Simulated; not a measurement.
# TaSiSe4: what a guessed cell relaxes into, part 3 of 4

Where does this trial cell of TaSiSe4 go when cell and atoms are let free?

DFT PBE, scalar-relativistic, plane waves, PAW. The steps go on from the part before.

## Step 5: Coarse relaxation, continued

The end of the coarse run is made exact in the group found at a tolerance of 0.06 Å and reduced to its primitive cell.

The input, input.yaml:

```yaml
crystal:
  lattice:
    - [4.2291244723, -4.3747474949, 0.0]
    - [4.2291244723, 4.3747474949, 0.0]
    - [0.0, 0.0, 3.7065904018]
  atoms:
    - { symbol: Ta, position: [0.0, 0.0, 0.0] }
    - { symbol: Si, position: [0.5, 0.5, 0.5] }
    - { symbol: Se, position: [0.6931073209, 0.6931073209, 0.0] }
    - { symbol: Se, position: [0.3068926791, 0.3068926791, 0.0] }
    - { symbol: Se, position: [0.2038801148, 0.7961198852, 0.5] }
    - { symbol: Se, position: [0.7961198852, 0.2038801148, 0.5] }
basis:
  ecutwfc: 420
kpoints:
  mp_grid: { grid: [4, 4, 6] }
hamiltonian:
  xc: pbe
scf:
  occupations: { method: gaussian, width: 0.1 }
  lower_state_search: "off"
output:
  forces: true
  stress: true
  eigenvalues: true
relax:
  adjacent_minimum: "off"
  f_tol: 0.04
  max_steps: 70
  cell: { stress_tol: 0.4 }
```

Run with:

```console
$ dft run input.yaml --threads 1 --pin off --max-ram 2560MiB --backend cpu --events-out ev --progress --plain --runs-dir out
```

The program printed, cut to the lines that bear on the results:

```text
[...]
relax step   3: F+E_penalty+E_count = -32446.37129208 eV  Δ(F+E_penalty+E_count) = -8.693e-5 eV  max|allowed force component| = 2.253e-2 eV/Å  Δτ_max = 0.0000 Å  P = -0.028 GPa  Ω = 137.851 Å³  stress off target by 1.00e-1 GPa  SCF on the basis re-selected at this cell (its energy is not [...]
SCF converged after 4 iterations
Free energy (F): -32446.371292 eV
[...]
E sigma→0 (E₀):  -32446.366428 eV
[...]
    - [0.0, 0.0, 3.714835630556084]
  atoms:
    - { symbol: Ta, position: [-8.54552110085537e-21, -8.54552110085537e-21, 0.0] }
    - { symbol: Si, position: [0.5, 0.5, 0.49999999999999994] }
    - { symbol: Se, position: [0.6927141338681054, 0.6927141338681054, 0.0] }
    - { symbol: Se, position: [0.30728586613189457, 0.30728586613189457, 0.0] }
    - { symbol: Se, position: [0.20313758924264907, 0.796862410757351, 0.49999999999999994] }
    - { symbol: Se, position: [0.796862410757351, 0.20313758924264907, 0.49999999999999994] }
```

Run time: 47 s. Hardware: 1 thread of Intel Xeon at 2.70GHz, shared host; peak memory 0.52 GiB.

## Step 6: Spin check on a coarse mesh

The input, input.yaml:

```yaml
crystal:
  lattice:
    - [4.2384825546, -4.3775328095, 0.0]
    - [4.2384825546, 4.3775328095, 0.0]
    - [0.0, 0.0, 3.7148356306]
  atoms:
    - { symbol: Ta, position: [0.0, 0.0, 0.0], spin: 1.0 }
    - { symbol: Si, position: [0.5, 0.5, 0.5] }
    - { symbol: Se, position: [0.6927141339, 0.6927141339, 0.0] }
    - { symbol: Se, position: [0.3072858661, 0.3072858661, 0.0] }
    - { symbol: Se, position: [0.2031375892, 0.7968624108, 0.5] }
    - { symbol: Se, position: [0.7968624108, 0.2031375892, 0.5] }
basis:
  ecutwfc: 420
kpoints:
  mp_grid: { grid: [4, 4, 6] }
hamiltonian:
  xc: pbe
scf:
  occupations: { method: gaussian, width: 0.1 }
  lower_state_search: "off"
output:
  forces: true
  stress: true
  eigenvalues: true
  populations: true
magnetization:
  spin_polarized: true
```

Run with:

```console
$ dft run input.yaml --threads 1 --pin off --max-ram 2560MiB --backend cpu --events-out ev --progress --plain --runs-dir out
```

The program printed, cut to the lines that bear on the results:

```text
[...]
SCF converged after 17 iterations
Magnetization: -0.0000 μB (40.5000 up, 40.5000 down)
Absolute magnetization: 0.0000 μB (∫|ρ↑−ρ↓|, with the PAW one-centre terms)
Spin contamination: 0.0000 ħ² per cell (⟨S²⟩ above its minimum at these occupations)
[...]
       -0.000000      -0.000000      -0.064580
  P = ⅓ Tr σ = -0.0281 GPa (-0.281 kbar)
--- Band table (eV; the first three rows and the last of 56) ---
[...]
--- Löwdin populations: 6 sites ---
  site symbol       q [e]    m [muB]
     0     Ta     12.3667    -0.0000
     1     Si      3.5912    -0.0000
     2     Se     16.1723     0.0000
     3     Se     16.1723     0.0000
     4     Se     16.1828    -0.0000
     5     Se     16.1828    -0.0000
  spilling = 0.004097 (of n_electrons = 81.000000)
```

Run time: 48 s. Hardware: 1 thread of Intel Xeon at 2.70GHz, shared host; peak memory 0.61 GiB.

Site by site:

```
atom  Löwdin electrons
 Ta1             12.37
 Si2              3.59
 Se3             16.17
 Se4             16.17
 Se5             16.18
 Se6             16.18
```

The Löwdin counts miss 0.33 of the 81 electrons, which the atomic orbitals do not span, so they are no charges.

The same cell is solved with trial moments on Ta. The largest site moment that stays is 0.00 μB and the cell's total 0.00 μB. The workflow keeps spin only above 0.25 μB on a site, so the next run goes without spin.

## Step 7: Relaxation on the finer mesh

The end of the coarse run is made exact in the group found at a tolerance of 0.06 Å and reduced to its primitive cell.

Edit input.yaml of step 6 so:

```diff
@@ -6,3 +6,3 @@
   atoms:
-    - { symbol: Ta, position: [0.0, 0.0, 0.0], spin: 1.0 }
+    - { symbol: Ta, position: [0.0, 0.0, 0.0] }
     - { symbol: Si, position: [0.5, 0.5, 0.5] }
@@ -15,3 +15,3 @@
 kpoints:
-  mp_grid: { grid: [4, 4, 6] }
+  mp_grid: { grid: [6, 6, 10] }
 hamiltonian:
@@ -20,3 +20,2 @@
   occupations: { method: gaussian, width: 0.1 }
-  lower_state_search: "off"
 output:
@@ -25,4 +24,10 @@
   eigenvalues: true
-  populations: true
-magnetization:
-  spin_polarized: true
+  write_density: true
+  write_potential: true
+  elf: true
+  volumetric_format: npy
+relax:
+  adjacent_minimum: "off"
+  f_tol: 0.01
+  max_steps: 80
+  cell: { stress_tol: 0.05 }
```

Run with:

```console
$ dft run input.yaml --threads 1 --pin off --max-ram 2560MiB --backend cpu --events-out ev --progress --plain --runs-dir out
```

The program printed:

```text
Warning: RAYON_NUM_THREADS=1 ignored (pool sized by the plan → 1); use --threads N
[... 10 set-up lines as earlier in the session ...]
Crystal: 6 atoms, lattice volume = 137.851 Å³
Basis set: ecut = 420 eV, 2685 PW (Γ), exchange–correlation on 90×90×50 points (8 copies of the dense FFT grid, shifted against one another)
Bands: 49, of which v1, the nominal top of the filled ones, is band 41 counted from 1 (40 counted from 0)
[... 1 set-up line as earlier in the session ...]
Space group: Cmmm (ITA 65), of the structure as read, at distance tolerance 5.2e-5 Å
k-points: 78 of 360
[... 10 set-up lines as earlier in the session ...]
SCF iter   1: F=—  HF=-32446.360945 eV  |F-HF|=—  |Δ(HF+E_count)|=         —  Δρ=3.26e-3  dr2=1.01e-2  ethr=1.77e-3  ⟨swp⟩=6.4  Hψ=14208  notcnv=0
preconditioner: auto → LDOS  [metal: Δε(μ)=0.025 eV  Ē_g=8.720 eV  σ=0.100 eV  W_gap=0.14  n_scr=38 (ndim 8)  ℏωp=18.2 eV  f_vac=0.048  D(μ)=2.43/eV (n_scr^D=10)  β→1.0]
SCF iter   2: F=—  HF=-32446.361562 eV  |F-HF|=—  |Δ(HF+E_count)|=   6.17e-4  Δρ=8.62e-4  dr2=1.57e-3  ethr=1.25e-5  ⟨swp⟩=2.0  Hψ=7006  notcnv=0
SCF iter   3: F=—  HF=-32446.361312 eV  |F-HF|=—  |Δ(HF+E_count)|=   2.51e-4  Δρ=3.73e-4  dr2=6.81e-4  ethr=1.94e-6  ⟨swp⟩=2.5  Hψ=7041  notcnv=0
SCF iter   4: F=—  HF=-32446.361193 eV  |F-HF|=—  |Δ(HF+E_count)|=   1.18e-4  Δρ=1.27e-4  dr2=4.88e-5  ethr=8.41e-7  ⟨swp⟩=2.0  Hψ=4438  notcnv=0
SCF iter   5: F=—  HF=-32446.361180 eV  |F-HF|=—  |Δ(HF+E_count)|=   1.35e-5  Δρ=2.60e-5  dr2=2.62e-6  ethr=6.02e-8  ⟨swp⟩=2.0  Hψ=4607  notcnv=0
SCF iter   6: F=-32446.361179 eV  HF=-32446.361179 eV  |F-HF|=3.62e-8  |Δ(HF+E_count)|=   1.86e-7  Δρ=4.49e-6  dr2=5.96e-8  ethr=1.23e-10  ⟨swp⟩=11.2  Hψ=27683  notcnv=0
SCF 1 converged in 6 iterations: F = -32446.361179 eV  dr2 = 5.96e-8
relax step   1: F+E_penalty+E_count = -32446.36117945 eV  Δ(F+E_penalty+E_count) = +0.000e0 eV  max|allowed force component| = 3.122e-2 eV/Å  Δτ_max = 0.0000 Å  P = -0.059 GPa  Ω = 137.851 Å³  (6 SCF iters, dr2 threshold 1.00e-7 eV, accepted)
Crystal: 6 atoms, lattice volume = 137.613 Å³
Basis set: ecut = 420 eV, 2677 PW (Γ), exchange–correlation on 90×90×50 points (8 copies of the dense FFT grid, shifted against one another)
[... 2 set-up lines as earlier in the session ...]
iter 1 solved again at ethr=4.71e-7 eV; its pass at ethr=3.10e-3 eV (dr2=3.81e-4 eV) is discarded
SCF iter   1: F=—  HF=-32446.361632 eV  |F-HF|=—  |Δ(HF+E_count)|=         —  Δρ=4.55e-4  dr2=4.15e-4  ethr=4.71e-7  ⟨swp⟩=2.8  Hψ=16516  notcnv=0
preconditioner: auto → LDOS  [metal: Δε(μ)=0.009 eV  Ē_g=8.719 eV  σ=0.100 eV  W_gap=0.05  n_scr=38 (ndim 8)  ℏωp=18.2 eV  f_vac=0.049  D(μ)=2.42/eV (n_scr^D=10)  β→1.0]
SCF iter   2: F=—  HF=-32446.361597 eV  |F-HF|=—  |Δ(HF+E_count)|=   3.42e-5  Δρ=2.20e-4  dr2=1.77e-4  ethr=4.71e-7  ⟨swp⟩=2.0  Hψ=6601  notcnv=0
SCF iter   3: F=—  HF=-32446.361564 eV  |F-HF|=—  |Δ(HF+E_count)|=   3.30e-5  Δρ=4.11e-5  dr2=7.32e-6  ethr=2.19e-7  ⟨swp⟩=2.0  Hψ=4889  notcnv=0
SCF iter   4: F=—  HF=-32446.361559 eV  |F-HF|=—  |Δ(HF+E_count)|=   5.35e-6  Δρ=1.10e-5  dr2=2.51e-7  ethr=9.04e-9  ⟨swp⟩=2.0  Hψ=4945  notcnv=0
SCF iter   5: F=-32446.361559 eV  HF=-32446.361559 eV  |F-HF|=5.07e-9  |Δ(HF+E_count)|=   4.99e-8  Δρ=2.94e-6  dr2=1.59e-8  ethr=7.65e-11  ⟨swp⟩=9.6  Hψ=25733  notcnv=0
SCF 2 converged in 5 iterations: F = -32446.361559 eV  dr2 = 1.59e-8
relax step   2: F+E_penalty+E_count = -32446.36155903 eV  Δ(F+E_penalty+E_count) = -3.796e-4 eV  max|allowed force component| = 2.552e-2 eV/Å  Δτ_max = 0.0072 Å  P = -0.020 GPa  Ω = 137.613 Å³  energy of the carried Pulay correction = +2.751e-5 eV  (5 SCF iters, dr2 threshold 6.20e-8 eV, accepted)
Crystal: 6 atoms, lattice volume = 137.642 Å³
iter 1 solved again at ethr=2.66e-8 eV; its pass at ethr=3.10e-3 eV (dr2=2.16e-5 eV) is discarded
SCF iter   1: F=—  HF=-32446.361661 eV  |F-HF|=—  |Δ(HF+E_count)|=         —  Δρ=1.34e-4  dr2=2.14e-5  ethr=2.66e-8  ⟨swp⟩=2.8  Hψ=16064  notcnv=0
preconditioner: auto → LDOS  [metal: Δε(μ)=0.010 eV  Ē_g=8.721 eV  σ=0.100 eV  W_gap=0.05  n_scr=38 (ndim 8)  ℏωp=18.2 eV  f_vac=0.048  D(μ)=2.42/eV (n_scr^D=10)  β→1.0]
SCF iter   2: F=—  HF=-32446.361655 eV  |F-HF|=—  |Δ(HF+E_count)|=   6.17e-6  Δρ=5.10e-5  dr2=8.77e-6  ethr=2.64e-8  ⟨swp⟩=2.0  Hψ=6601  notcnv=0
SCF iter   3: F=—  HF=-32446.361653 eV  |F-HF|=—  |Δ(HF+E_count)|=   1.57e-6  Δρ=1.27e-5  dr2=7.46e-7  ethr=1.08e-8  ⟨swp⟩=2.0  Hψ=4967  notcnv=0
SCF iter   4: F=-32446.361653 eV  HF=-32446.361653 eV  |F-HF|=2.82e-9  |Δ(HF+E_count)|=   1.11e-7  Δρ=2.53e-6  dr2=1.01e-8  ethr=5.03e-11  ⟨swp⟩=6.4  Hψ=24649  notcnv=0
SCF 3 converged in 4 iterations: F = -32446.361653 eV  dr2 = 1.01e-8
relax step   3: F+E_penalty+E_count = -32446.36165293 eV  Δ(F+E_penalty+E_count) = -9.390e-5 eV  max|allowed force component| = 5.586e-3 eV/Å  Δτ_max = 0.0022 Å  P = -0.007 GPa  Ω = 137.642 Å³  energy of the carried Pulay correction = +2.413e-5 eV  (4 SCF iters, dr2 threshold 4.07e-8 eV, accepted)
[... 1 set-up line as earlier in the session ...]
iter 1 solved again at ethr=2.09e-7 eV; its pass at ethr=3.10e-3 eV (dr2=1.69e-4 eV) is discarded
SCF iter   1: F=—  HF=-32446.361631 eV  |F-HF|=—  |Δ(HF+E_count)|=         —  Δρ=1.22e-5  dr2=1.66e-8  ethr=2.09e-7  ⟨swp⟩=3.1  Hψ=22754  notcnv=0
eigensolver tolerance schedule: the retry pair's looser diagonalisation over-reported the residual by 10147.00 of it (diagonalisation noise at 2.15 of the residual, at the tolerance the schedule requests for it); recorded, not acted on — ethr = c·dr2/N_el stays at c = 1.0e-1
SCF iter   2: F=—  HF=-32446.361630 eV  |F-HF|=—  |Δ(HF+E_count)|=   1.44e-6  Δρ=1.98e-6  dr2=9.49e-9  ethr=2.05e-11  ⟨swp⟩=3.0  Hψ=8845  notcnv=0
SCF iter   3: F=—  HF=-32446.361630 eV  |F-HF|=—  |Δ(HF+E_count)|=   1.55e-8  Δρ=8.65e-7  dr2=4.47e-10  ethr=1.17e-11  ⟨swp⟩=3.0  Hψ=6814  notcnv=0
SCF iter   4: F=—  HF=-32446.361630 eV  |F-HF|=—  |Δ(HF+E_count)|=   1.24e-8  Δρ=1.50e-7  dr2=7.02e-11  ethr=1.00e-12  ⟨swp⟩=2.0  Hψ=4916  notcnv=0
SCF iter   5: F=-32446.361630 eV  HF=-32446.361630 eV  |F-HF|=3.64e-12  |Δ(HF+E_count)|=  1.02e-10  Δρ=4.85e-8  dr2=4.70e-12  ethr=1.00e-12  ⟨swp⟩=6.8  Hψ=17505  notcnv=0
SCF 4 converged in 5 iterations: F = -32446.361630 eV  dr2 = 4.70e-12
relax step   4: F+E_penalty+E_count = -32446.36162953 eV  Δ(F+E_penalty+E_count) = +2.340e-5 eV  max|allowed force component| = 5.588e-3 eV/Å  Δτ_max = 0.0000 Å  P = -0.007 GPa  Ω = 137.642 Å³  stress off target by 2.56e-2 GPa  SCF on the basis re-selected at this cell (its energy is not comparable with the rows above)  (5 SCF iters)
basis re-selected at this cell: Δ(F+E_penalty+E_count) = +2.340e-5 eV, ΔP = -0.000 GPa vs the last step (what re-selecting the basis moved, of the pressure what is left beyond the Pulay correction that the steps carried, after the strain that the cell walked since its last selection, with what the two solves' SCF thresholds leave and, on support functions, any second-order correction that the steps lacked; it is no measure of the basis error at this ecutwfc). This SCF's stress stands 2.56e-2 GPa from its target on what of the cell is left free (relax.cell.stress_tol is 5.00e-2 GPa) and its largest allowed force component is 5.59e-3 eV/Å (relax.f_tol is 1.00e-2 eV/Å): within both
SCF converged after 5 iterations
Free energy (F): -32446.361630 eV
Harris-Foulkes:  -32446.361630 eV  (|F-HF|=3.64e-12)
Internal energy: -32446.349535 eV  (E = F + TS)
E sigma→0 (E₀):  -32446.355582 eV
Entropy (-TS):   -0.012095 eV (-2.016 meV/atom)
Fermi energy:    9.517266 eV
--- Per-component energies (eV) ---
  E_band       = -1694.678475
  E_kinetic    = 879.440753
  E_local      = -10824.882682  (includes V_loc(G=0)·N_el)
  E_nonlocal   = -2345.070303
  E_hartree    = 5238.723398
  E_xc         = -690.071966
  E_vxc        = -643.099750  (∫ρ·V_xc dr)
  E_paw        = -16553.526713  (= ΣΔE_a)
  E_vpaw       = 761.488906  (= ΣTr[D̂ρ^β])
  E_aug_tail   = -0.002204  (compensation charges beyond the density's cutoff)
  E_ewald      = -8150.959818
  E_smearing   = -0.012095  (= −TS)
  E_closure    = 0.000000  (closes the sum)
  Σ components = -32446.361630   (vs F -32446.361630, Δ=0.00e0)
--- Forces (eV/Å), atoms counted from 1 ---
  atom   1  Ta    -0.00000000     0.00000000     0.00000000
  atom   2  Si    -0.00000000     0.00000000     0.00000000
  atom   3  Se    -0.00558779     0.00000000    -0.00000000
  atom   4  Se     0.00558779    -0.00000000     0.00000000
  atom   5  Se     0.00000000     0.00077898     0.00000000
  atom   6  Se     0.00000000    -0.00077898     0.00000000
  max |Σ_I F_I| component: 8.67e-19 eV/Å
--- Stress (GPa, compression-positive) ---
        0.004784      -0.000000       0.000000
       -0.000000      -0.000094      -0.000000
        0.000000      -0.000000      -0.025561
  P = ⅓ Tr σ = -0.0070 GPa (-0.070 kbar)
--- Band table (eV; the first three rows and the last of 78) ---
  k-point 0: bands = ["-59.7266", "-38.4022", "-38.4010", "-38.3980", "-38.3973", "-38.3662", "-38.3653", "-38.3561", "-38.3551", "-38.3454", "-38.3452", "-38.3046", "-38.3046", "-38.2936", "-38.2931", "-38.2899", "-38.2898", "-38.2698", "-38.2692", "-38.2541", "-38.2533", "-26.2550", "-26.1721", "-26.1402", "-5.5432", "-3.6627", "-3.6027", "-3.5177", "1.0433", "4.5300", "4.7058", "4.8814", "5.5737", "5.7091", "5.8281", "7.3769", "7.7574", "8.5189", "8.8074", "9.0477", "9.4975", "9.8898", "10.2966", "10.7040", "11.8675", "11.9142", "13.1460", "13.2892", "13.8500"]
  k-point 1: bands = ["-59.7264", "-38.4021", "-38.4010", "-38.3980", "-38.3974", "-38.3663", "-38.3653", "-38.3559", "-38.3552", "-38.3454", "-38.3452", "-38.3047", "-38.3047", "-38.2935", "-38.2931", "-38.2899", "-38.2899", "-38.2698", "-38.2692", "-38.2541", "-38.2533", "-26.2545", "-26.1792", "-26.1388", "-5.4615", "-3.6163", "-3.5616", "-3.5213", "1.0473", "4.4608", "4.7976", "4.8738", "5.1938", "5.6169", "5.9457", "6.7875", "7.6766", "8.3502", "8.8471", "8.8559", "9.4590", "10.2374", "10.4960", "10.5701", "12.0953", "12.6263", "12.7134", "12.8633", "14.0039"]
  k-point 2: bands = ["-59.7261", "-38.4019", "-38.4008", "-38.3981", "-38.3974", "-38.3663", "-38.3652", "-38.3556", "-38.3554", "-38.3454", "-38.3452", "-38.3047", "-38.3047", "-38.2932", "-38.2930", "-38.2900", "-38.2899", "-38.2698", "-38.2692", "-38.2541", "-38.2532", "-26.2533", "-26.1980", "-26.1352", "-5.2246", "-3.5320", "-3.4891", "-3.4694", "1.0244", "4.1491", "4.3648", "5.0707", "5.2771", "5.6091", "5.8923", "6.1744", "6.4245", "8.3222", "8.5084", "9.1178", "9.1961", "10.3721", "10.4705", "11.0386", "11.8469", "12.3435", "13.4236", "14.0186", "14.2502"]
  k-point 77: bands = ["-59.7251", "-38.4014", "-38.4003", "-38.3983", "-38.3975", "-38.3663", "-38.3651", "-38.3559", "-38.3548", "-38.3453", "-38.3452", "-38.3049", "-38.3048", "-38.2926", "-38.2925", "-38.2901", "-38.2901", "-38.2698", "-38.2692", "-38.2539", "-38.2532", "-26.2500", "-26.2467", "-26.1255", "-4.0561", "-3.6528", "-3.5304", "-3.1677", "0.4061", "2.7870", "3.3638", "4.7871", "4.8180", "4.9681", "6.8518", "7.0727", "7.4194", "7.6254", "8.1755", "8.6384", "9.2855", "10.0972", "10.1272", "10.7609", "11.4928", "11.5991", "14.1163", "14.5749", "14.6949"]
--- Relaxed structure (3 steps of the walk, 3 accepted, 1 SCFs on fresh bases) ---
  F+E_penalty+E_count = -32446.36162953 eV   max|allowed force component| = 5.588e-3 eV/Å   (the final SCF, on the basis selected at the relaxed cell)
  cell:  # Å, volume = 137.6423 Å³
    - [4.242191999637095, -4.379982790918478, -2.027102019254752e-34]
    - [4.242191999637095, 4.379982790918478, 1.2369977278328237e-34]
    - [-3.4624509312639383e-35, 1.3849803725055753e-34, 3.703900123683365]
  atoms:
    - { symbol: Ta, position: [8.526653572505806e-21, 8.526653572505758e-21, -7.24454326306137e-71] }
    - { symbol: Si, position: [0.5, 0.5, 0.5000000000000001] }
    - { symbol: Se, position: [0.6931649141907875, 0.6931649141907875, -5.345529420184391e-51] }
    - { symbol: Se, position: [0.3068350858092126, 0.3068350858092126, -1.3363823550460978e-51] }
    - { symbol: Se, position: [0.20371848150108163, 0.7962815184989184, 0.5000000000000001] }
    - { symbol: Se, position: [0.7962815184989184, 0.20371848150108163, 0.5000000000000001] }
```

Wall time 3 min (1 thread of Intel Xeon at 2.70GHz, shared host); peak memory 0.7 GiB.

The steps of the relaxation:

```
step  E - E(step 1) (eV/cell)  largest force component (eV/Å)  pressure (GPa)  volume (Å³)
   1                   0.0000                          0.0312           -0.06       137.85
   2                  -0.0004                          0.0255           -0.02       137.61
   3                  -0.0005                          0.0056           -0.01       137.64
   4                  -0.0005                          0.0056           -0.01       137.64
```

Step 1 is the start. Step 4 repeats the geometry before it on a plane-wave basis chosen anew for that cell, so its energy need not be comparable with the rows above.

Lengths and angles in the start's conventional setting:

|  | before | after | change |
| --- | --- | --- | --- |
| a (Å) | 8.477 | 8.484 | +0.1 % |
| b (Å) | 8.755 | 8.760 | +0.1 % |
| c (Å) | 3.715 | 3.704 | -0.3 % |
| volume (Å³/atom) | 22.98 | 22.94 | -0.2 % |
| shortest distance (Å) | 2.474 | 2.473 | 0.0 % |
| space group (0.01 Å) | Cmmm | Cmmm | same |

The run keeps the 8 symmetry operations of the start, so it could not have lowered the symmetry.

The maps below are laid out on this run's own conventional cell (a, b, c = 8.484, 8.760, 3.704 Å).

Density in a lattice plane of the grid's cell (edges 8.48 and 3.70 Å, at 0.000 of the third edge), which holds Ta and Si and Se.

Ten even steps from ' ' (0.04 e/Å³) to '@' (35.72 e/Å³):
```
..            ::..              ..::            
                                                
                                                
                                                
                                                
                                                
..            ::..              ..::            
  ..        ..@@##..          ..##@@..        ..
```
Columns run along the first of these edges and rows up along the second, over one cell in 24 and 8 even steps from the bottom left corner. Atoms in the plane (fractional): Ta at (0.00, 0.00), Si at (0.50, 0.50), Se at (0.69, 0.00), Se at (0.31, 0.00).

ELF in the same plane.

Ten even steps from '0' (0.00) to '9' (0.80):
```
786279867985258976897268
431147889998689998874113
222111346897479864311122
332100012664846621000123
222111346897479864311122
431147889998689998874113
786279867985258976897268
058379612784148721697385
```
Columns run along the first of these edges and rows up along the second, over one cell in 24 and 8 even steps from the bottom left corner. Atoms in the plane (fractional): Ta at (0.00, 0.00), Si at (0.50, 0.50), Se at (0.69, 0.00), Se at (0.31, 0.00).

Both are smooth fields of the valence electrons: close to the nuclei they are not physical.

Maxima of ELF outside the ion cores: 0.85 beside Se, off the lines to its neighbours, 1.0 Å from Se; 0.82 on the Se–Ta line, 0.9 Å from Se; 0.81 on the Si–Se line, 1.0 Å from Si.

(Part 3 of 4 ends here.)
